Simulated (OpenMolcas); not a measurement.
# Ag³⁺ among point charges: CASSCF and CASPT2 levels and susceptibility

Aim: the splitting of the states of Ag³⁺ in the field of 2 point charges, its lowest levels with spin-orbit coupling and its magnetic susceptibility.

The numbers are computed with OpenMolcas 26.06 (state-averaged CASSCF and CASPT2, spin-orbit coupling by RASSI with atomic mean-field integrals), except any that are marked as measured or tabulated.

## 1. The system

```
Species                           : Ag³⁺ (silver, Z = 47, 44 electrons)
Basis                             : ANO-RCC-VTZP [7s6p4d2f1g], 68 functions
Scalar Hamiltonian                : DKH2, point nucleus
Inactive shells                   : 1s 2s 2p 3s 3p 3d 4s 4p
Active space                      : 8 electrons in 5 orbitals (4d)
Some configurations of this space : 4d8
Orbitals                          : optimised for each spin and parity, averaged over all roots
```

Outer shells as boxes (Hund's rule):

4d8
```
4d [↑↓][↑↓][↑↓][↑ ][↑ ]
```

The ion sits among 2 point charges of -1 e arranged as a linear pair (D∞h), 2.06 Å from the ion.

Each step is its own input file, run in one work folder so that later steps find the files of earlier ones. Labels, J, g values, rates, χT and fits are worked out afterwards by a script from the matrices that RASSI stores. The input lists half of the charges; inversion (Group=XYZ) makes the rest.

## 2. Basis and integrals

a.inp reads:

```
&GATEWAY
Coord
1

Ag 0.0 0.0 0.0
Basis=ANO-RCC-VTZP
Group=XYZ
NoMove
AngMom=0.0 0.0 0.0
AMFI
XField
1 Angstrom 0
0.000000 0.000000 2.060000 -1.000000
&SEWARD
```

On the command line:

```bash
> OMP_NUM_THREADS=1 MOLCAS_MEM=1689 MOLCAS_PROJECT=a pymolcas a.inp > a.log
```

Log:

```text
Basis set label: AG.ANO-RCC...7S6P4D2F1G.

      Electronic valence basis set:
      ------------------
      Associated Effective Charge  47.000000 au
      Associated Actual Charge     47.000000 au
      Nuclear Model: Point charge

      Shell  nPrim  nBasis  Cartesian Spherical Contaminant
         s      21       7        X
         p      18       6        X
         d      13       4                 X
         f       6       2                 X
         g       4       1                 X
                  Relativistic Douglas-Kroll-Hess integrals:
                    - DKH order of Hamiltonian: 2
                    - DKH order of Properties : 0
                  Atomic mean-field integrals
```

## 3. CASSCF: triplets of even parity, 10 roots

a.inp reads:

```
&RASSCF
FileOrb=start.orb
Symmetry=1
Spin=3
nActEl=8 0 0
Inactive=9 9
Ras2=5 0
CIRoot=10 10 1
SDav=10
CIMx=300
Iter=120 100
PrWF=0.3
OrbListing=Nothing
MaxOrb=0
>>> COPY $Project.JobIph JOB001
```

start.orb holds the contracted functions of the basis, ordered by shell, or the orbitals of the step before.

Log, cut to the lines that bear on the results:

```text
[...]
      Number of active orbitals                  5
[...]
      Spin quantum number                      1.0
[...]
      Active orbitals                            5   0
[...]
      Number of CSFs                            10
      Number of root(s) required                10
[...]
      Convergence after  9 iterations
[...]
      Natural orbitals and occupation numbers for root  1
      sym 1:   1.813483   1.186517   1.186517   1.813483   2.000000
      Natural orbitals and occupation numbers for root  2
      sym 1:   1.813483   1.813483   1.186517   1.186517   2.000000
      Natural orbitals and occupation numbers for root  3
      sym 1:   1.087119   1.087119   1.912881   2.000000   1.912881
::    RASSCF root number  1 Total energy:  -5311.25828047
::    RASSCF root number  2 Total energy:  -5311.25828047
::    RASSCF root number  3 Total energy:  -5311.25635529
[...]
::    RASSCF root number  7 Total energy:  -5311.24110393
::    RASSCF root number  8 Total energy:  -5311.18536084
::    RASSCF root number  9 Total energy:  -5311.18536084
::    RASSCF root number 10 Total energy:  -5311.15514731
```

## 4. Reference wave functions, singlets of even parity, 15 roots

a.inp reads:

```
&RASSCF
FileOrb=start.orb
Symmetry=1
Spin=1
nActEl=8 0 0
Inactive=9 9
Ras2=5 0
CIRoot=15 15 1
SDav=15
CIMx=300
Iter=120 100
PrWF=0.3
OrbListing=Nothing
MaxOrb=0
>>> COPY $Project.JobIph JOB002
```

Log, cut to the lines that bear on the results:

```text
[...]
      Number of active orbitals                  5
[...]
      Spin quantum number                      0.0
[...]
      Active orbitals                            5   0
[...]
      Number of CSFs                            15
      Number of root(s) required                15
[...]
      Convergence after  7 iterations
[...]
      Natural orbitals and occupation numbers for root  1
      sym 1:   1.999883   1.999883   0.383853   1.808190   1.808190
      Natural orbitals and occupation numbers for root  2
      sym 1:   1.425784   1.425784   1.574216   2.000000   1.574216
      Natural orbitals and occupation numbers for root  3
      sym 1:   1.425784   1.425784   2.000000   1.574216   1.574216
::    RASSCF root number  1 Total energy:  -5311.19958882
::    RASSCF root number  2 Total energy:  -5311.19369193
::    RASSCF root number  3 Total energy:  -5311.19369193
[...]
::    RASSCF root number 12 Total energy:  -5311.14558956
::    RASSCF root number 13 Total energy:  -5311.12577661
::    RASSCF root number 14 Total energy:  -5311.12577661
::    RASSCF root number 15 Total energy:  -5311.00701982
```

## 5. State interaction with spin-orbit coupling

a.inp reads:

```
&RASSI
NrOfJobIphs=2 10 15
1 2 3 4 5 6 7 8 9 10
1 2 3 4 5 6 7 8 9 10 11 12 13 14 15
IphNames
JOB001
JOB002
EJob
SpinOrbit
DIPRint=1.0
SOCoupling=1000.0
Subsets=2
Property=9
'ANGMOM' 1 'ANGMOM' 2 'ANGMOM' 3 'MLTPL  1' 1 'MLTPL  1' 2 'MLTPL  1' 3
'AMFI' 1 'AMFI' 2 'AMFI' 3
SOProperty=3
'ANGMOM' 1 'ANGMOM' 2 'ANGMOM' 3
```

On the command line:

```bash
> OMP_NUM_THREADS=1 MOLCAS_MEM=1689 MOLCAS_PROJECT=a pymolcas a.inp > a.log
```

Log:

```text
SPIN-FREE ENERGIES:
  (Shifted by EMIN (a.u.) =      -5311.2582804725)

 SF State       Relative EMIN(au)   Rel lowest level(eV)    D:o, cm**(-1)      L_eff

     1             0.0000000000        0.0000000000              0.0000         2.9
     2             0.0000000000        0.0000000000              0.0000         2.9
     3             0.0019251862        0.0523869839            422.5295         3.0
     4             0.0045737557        0.1244582335           1003.8234         3.0
     5             0.0045737557        0.1244582335           1003.8234         3.0
     6             0.0171765462        0.4673976328           3769.8161         3.0
     7             0.0171765462        0.4673976328           3769.8161         3.0
    11             0.0586916479        1.5970811017          12881.3278         2.8
    12             0.0645885442        1.7575438230          14175.5469         2.1
    13             0.0645885442        1.7575438230          14175.5469         2.1
    14             0.0660228636        1.7965736424          14490.3436         2.7
    15             0.0660228636        1.7965736424          14490.3436         2.7
     8             0.0729196321        1.9842442741          16004.0094         1.2
     9             0.0729196321        1.9842442741          16004.0094         1.2
    16             0.0925645212        2.5188089380          20315.5642         3.4
    17             0.0930666051        2.5324713384          20425.7589         3.5
    18             0.0930666051        2.5324713384          20425.7589         3.5
    19             0.0967571385        2.6328958681          21235.7373         4.0
    20             0.0967571385        2.6328958681          21235.7373         4.0
    10             0.1031331607        2.8063962692          22635.1124         1.1
    21             0.1126909163        3.0664760491          24732.7973         4.0
    22             0.1126909163        3.0664760491          24732.7973         4.0
    23             0.1325038577        3.6056136514          29081.2353         4.0
    24             0.1325038577        3.6056136514          29081.2353         4.0
    25             0.2512606513        6.8371506311          55145.3388         0.1
     Dipole printing threshold changed to   1.00000000E+00
Eigenvalues of complex Hamiltonian:
   -----------------------------------
  (Shifted by EMIN (a.u.) =      -5311.2582804725)

 SO State       Relative EMIN(au)   Rel lowest level(eV)    D:o, cm**(-1)     J-value

     1            -0.0126981078        0.0000000000              0.0000         3.9
     2            -0.0124945625        0.0055387498             44.6730         3.8
     3            -0.0124945625        0.0055387498             44.6730         3.8
     4            -0.0115187624        0.0320916234            258.8364         3.5
     5            -0.0115187624        0.0320916235            258.8364         3.5
     6            -0.0070372687        0.1540392803           1242.4106         2.8
     7            -0.0070372687        0.1540392803           1242.4106         2.8
     8             0.0036665156        0.4453040888           3591.6197         1.6
     9             0.0036665156        0.4453040888           3591.6197         1.6
    10             0.0043041600        0.4626552770           3731.5665         2.9
    11             0.0068951955        0.5331609451           4300.2330         2.8
    12             0.0068951955        0.5331609451           4300.2330         2.8
    13             0.0080599843        0.5648564635           4555.8746         2.3
    14             0.0080599843        0.5648564635           4555.8746         2.3
    15             0.0140584448        0.7280828879           5872.3845         2.0
    16             0.0167884710        0.8023706849           6471.5560         1.8
    17             0.0167884710        0.8023706849           6471.5560         1.8
    18             0.0195789180        0.8783026159           7083.9883         1.4
    19             0.0195789180        0.8783026159           7083.9883         1.4
    20             0.0274151092        1.0915362436           8803.8335         1.2
    21             0.0274151092        1.0915362436           8803.8335         1.2
    22             0.0589681923        1.9501393750          15728.9348         2.6
    23             0.0591260625        1.9544352418          15763.5833         1.1
    24             0.0591260625        1.9544352419          15763.5833         1.1
    25             0.0603330729        1.9872796674          16028.4915         2.0
    26             0.0603330729        1.9872796674          16028.4915         2.0
    27             0.0754333324        2.3981786595          19342.6153         2.1
    28             0.0771884063        2.4459366536          19727.8095         1.2
    29             0.0775402114        2.4555097591          19805.0219         2.6
    30             0.0775402114        2.4555097593          19805.0219         2.6
    31             0.0794872341        2.5084909469          20232.3439         1.2
    32             0.0794872341        2.5084909470          20232.3439         1.2
    33             0.0926624684        2.8670073352          23123.9736         2.9
    34             0.0949696363        2.9297885723          23630.3385         2.8
    35             0.0949696363        2.9297885723          23630.3385         2.8
    36             0.0978023788        3.0068714217          24252.0536         3.4
    37             0.0978023788        3.0068714217          24252.0536         3.4
    38             0.1061821129        3.2348956041          26091.1926         1.6
    39             0.1061821129        3.2348956040          26091.1926         1.6
    40             0.1065783855        3.2456787309          26178.1644         1.9
    41             0.1133266348        3.4293079472          27659.2339         2.9
Weights of the five most important spin-orbit-free states for each spin-orbit state.

 SO State  Total energy (au)           Spin-free states, spin, and weights
 -------------------------------------------------------------------------------------------------------
    1        -0.012698       3 1.0  0.5093    2 1.0  0.2386    1 1.0  0.2386   11 0.0  0.0108   16 0.0  0.0024
    2        -0.012495       3 1.0  0.3457    2 1.0  0.3342    1 1.0  0.2205    4 1.0  0.0448    5 1.0  0.0448
    3        -0.012495       3 1.0  0.3457    1 1.0  0.3342    2 1.0  0.2205    4 1.0  0.0448    5 1.0  0.0448
    4        -0.011519       2 1.0  0.3373    1 1.0  0.3373    4 1.0  0.2570    5 1.0  0.0479    6 1.0  0.0064
    5        -0.011519       1 1.0  0.3373    2 1.0  0.3373    5 1.0  0.2570    4 1.0  0.0479    6 1.0  0.0064
    6        -0.007037       5 1.0  0.4497    4 1.0  0.4497    7 1.0  0.0480    6 1.0  0.0476   22 0.0  0.0025
    7        -0.007037       4 1.0  0.4497    5 1.0  0.4497    6 1.0  0.0480    7 1.0  0.0476   21 0.0  0.0025
    8         0.003667       6 1.0  0.4978    7 1.0  0.4978   24 0.0  0.0022   23 0.0  0.0022    1 1.0  0.0000
    9         0.003667       6 1.0  0.4978    7 1.0  0.4978   23 0.0  0.0022   24 0.0  0.0022    1 1.0  0.0000
   10         0.004304       2 1.0  0.5000    1 1.0  0.5000    9 1.0  0.0000    8 1.0  0.0000    7 1.0  0.0000
   11         0.006895       3 1.0  0.5700    5 1.0  0.1398    4 1.0  0.1398    1 1.0  0.0813    2 1.0  0.0675
   12         0.006895       3 1.0  0.5700    4 1.0  0.1398    5 1.0  0.1398    2 1.0  0.0813    1 1.0  0.0675
```

These steps: 7.2 s of run time, 1 thread, shared host.

Spin-free states, with their symmetry labels:

```csv
state,degeneracy,E (cm-1),free-ion L (%)
3Pi,2,0,F (95)
3Sigma,1,423,F (97)
3Delta,2,1004,F (100)
3Phi,2,3770,F (100)
1Sigma,1,12881,D (65)
1Delta,2,14176,D (98)
1Pi,2,14490,D (71)
3Pi,2,16004,P (95)
1Sigma,1,20316,G (67)
1Pi,2,20426,G (71)
1Delta,2,21236,G (98)
3Sigma,1,22635,P (97)
1Phi,2,24733,G (100)
1Gamma,2,29081,G (100)
1Sigma,1,55145,S (98)
```

With spin-orbit coupling:

```tsv
E (cm-1)	Degeneracy	2S+1	g
0.0	1	3	
44.7	2	3	0.00 0.00 2.51
258.8	2	3	0.00 0.00 5.33
1242	2	3	0.00 0.00 7.80
3592	2	3	0.00 0.00 10.00
3732	1	3	
4300	2	3	0.00 0.00 2.58
4556	2	3	0.00 0.00 4.54
5872	1	3	
6472	2	3	0.00 0.00 0.94
7084	2	3	0.00 0.00 6.19
8804	2	3	0.00 0.00 2.36
15729	1	1	
15764	2	3	0.00 0.00 4.87
16028	2	1	0.00 0.00 2.05
19343	1	3	
19728	1	3	
19805	2	1	0.00 0.00 2.00
20232	2	3	0.00 0.00 4.89
23124	1	1	
23630	2	1	0.00 0.00 2.24
24252	2	1	0.00 0.00 4.03
26091	2	3	0.00 0.00 3.68
26178	1	3
```

Principal g values are given for doublets only; a zero marks a field direction without first-order Zeeman splitting.

Powder χT (cm³ K/mol): 0.23 at 2 K, 0.59 at 5 K, 1.17 at 10 K, 2.12 at 20 K, 3.00 at 50 K, 3.31 at 100 K, 3.44 at 150 K, 3.50 at 200 K, 3.54 at 250 K, 3.57 at 300 K.

## 6. CASPT2: IPEA 0.25, imaginary shift 0.1 (closed shells correlated: 4s 4p)

a.inp reads:

```
>>> COPY JOB001 $Project.JobIph
&CASPT2
Multistate=10 1 2 3 4 5 6 7 8 9 10
NoMult
Frozen=8 6
IPEA=0.25
Imaginary=0.1
MaxIter=60
WThr=0.0 0.3 0.05
PrWF=0.5
NoMix
>>> COPY JOB002 $Project.JobIph
&CASPT2
Multistate=15 1 2 3 4 5 6 7 8 9 10 11 12 13 14 15
NoMult
Frozen=8 6
IPEA=0.25
Imaginary=0.1
MaxIter=60
WThr=0.0 0.3 0.05
PrWF=0.5
NoMix
```

On the command line:

```bash
> OMP_NUM_THREADS=1 MOLCAS_MEM=1689 MOLCAS_PROJECT=a pymolcas a.inp > a.log
```

Log, cut to the lines that bear on the results:

```text
[...]
      Active orbitals                            5   0
[...]
      E2 (Variational):          -0.4415092502
      Total energy:           -5311.6997897227
[...]
::    CASPT2 Root  1     Total energy:  -5311.69978972
::    CASPT2 Root  2     Total energy:  -5311.69978973
[...]
::    CASPT2 Root 12     Total energy:  -5311.60136067
::    CASPT2 Root 13     Total energy:  -5311.57827058
::    CASPT2 Root 14     Total energy:  -5311.57828895
::    CASPT2 Root 15     Total energy:  -5311.48366966
```

This run: 4.6 s of run time, 1 thread, shared host.

SS-CASPT2: lowest energy less the reference's lowest, -0.4415 hartree; reference weights 0.938 to 0.946.

Spin-free states, with their symmetry labels:

```csv
state,degeneracy,E (cm-1),free-ion L (%)
3Pi,2,0,F (95)
3Sigma,1,843,F (97)
3Delta,2,1632,F (100)
3Phi,2,3843,F (100)
1Delta,2,11347,D (98)
1Sigma,1,11396,D (65)
1Pi,2,12026,D (71)
3Pi,2,12768,P (95)
1Sigma,1,17262,G (67)
1Pi,2,17416,G (71)
1Delta,2,18096,G (98)
3Sigma,1,19904,P (97)
1Phi,2,21603,G (100)
1Gamma,2,26668,G (100)
1Sigma,1,47433,S (98)
```

With spin-orbit coupling:

```csv
E (cm-1),Degeneracy,2S+1,g
0,1,3,
29,2,3,0.00 0.00 2.47
230,2,3,0.00 0.00 5.44
1610,2,3,0.00 0.00 7.76
3470,2,3,0.00 0.00 9.99
3550,1,3,
4510,2,3,0.00 0.00 2.85
4730,2,3,0.00 0.00 4.42
5730,1,3,
6530,2,3,0.00 0.00 0.75
7040,2,3,0.00 0.00 6.23
8160,2,3,0.00 0.00 2.66
13020,2,3,0.00 0.00 4.81
13140,2,3,0.00 0.00 2.03
13820,1,1,
16300,1,3,
16310,1,3,
16870,2,1,0.00 0.00 1.98
17200,2,1,0.00 0.00 4.64
19930,1,1,
20490,2,1,0.00 0.00 2.21
20960,2,1,0.00 0.00 4.03
23160,2,3,0.00 0.00 3.71
23210,1,3,
```

Powder χT (cm³ K/mol): 0.36 at 2 K, 0.89 at 5 K, 1.71 at 10 K, 2.58 at 20 K, 3.06 at 50 K, 3.30 at 100 K, 3.40 at 150 K, 3.46 at 200 K, 3.48 at 250 K, 3.50 at 300 K.

## 7. The methods side by side

A. CASSCF
B. SS-CASPT2, IPEA 0.25, imaginary shift 0.1 (closed shells correlated: 4s 4p)

```csv
method,ground state,first state of that spin (cm-1),first gap with spin-orbit (cm-1),χT at 300 K
A,3Pi,3Sigma 422.5,44.7,3.57
B,3Pi,3Sigma 842.6,29.1,3.50
```

## 8. What came out

| quantity | value |
| --- | --- |
| method | SS-CASPT2, IPEA 0.25, imaginary shift 0.1 (closed shells correlated: 4s 4p) |
| spin-free ground state | 3Pi, 2-fold in its orbital part |
| first state of the same spin within the active space | 3Sigma at 843 cm⁻¹ |
| lowest level | 1-fold |
| next level | 29.1 cm⁻¹ |
| χT at 300 K | 3.50 cm³ K/mol |
| effective moment at 300 K | 5.29 μB |

Cost by method:

```csv
method,time of its own steps,time with the reference
A. CASSCF,7.2 s,7.2 s
"B. SS-CASPT2, IPEA 0.25, imaginary shift 0.1, +4s 4p",4.6 s,12 s
```

Times are of one thread on a shared host.

**Reading.** The spin-free ground state (3Pi) comes to 95 % from free-ion F terms and keeps the highest spin of the shell. χT at 300 K is 3.50, against 1.00 cm³ K/mol for the spin alone, so orbital moment adds to it. CASPT2 does not keep the components of a term degenerate, and the means are used. The field of point charges can differ much from that of real complexes. This is an electrostatic model: the charges have no orbitals.

Of two timed runs behind this, the shorter took 4.6 s of wall time and the longer 7.2 s, on one thread (processor not recorded).
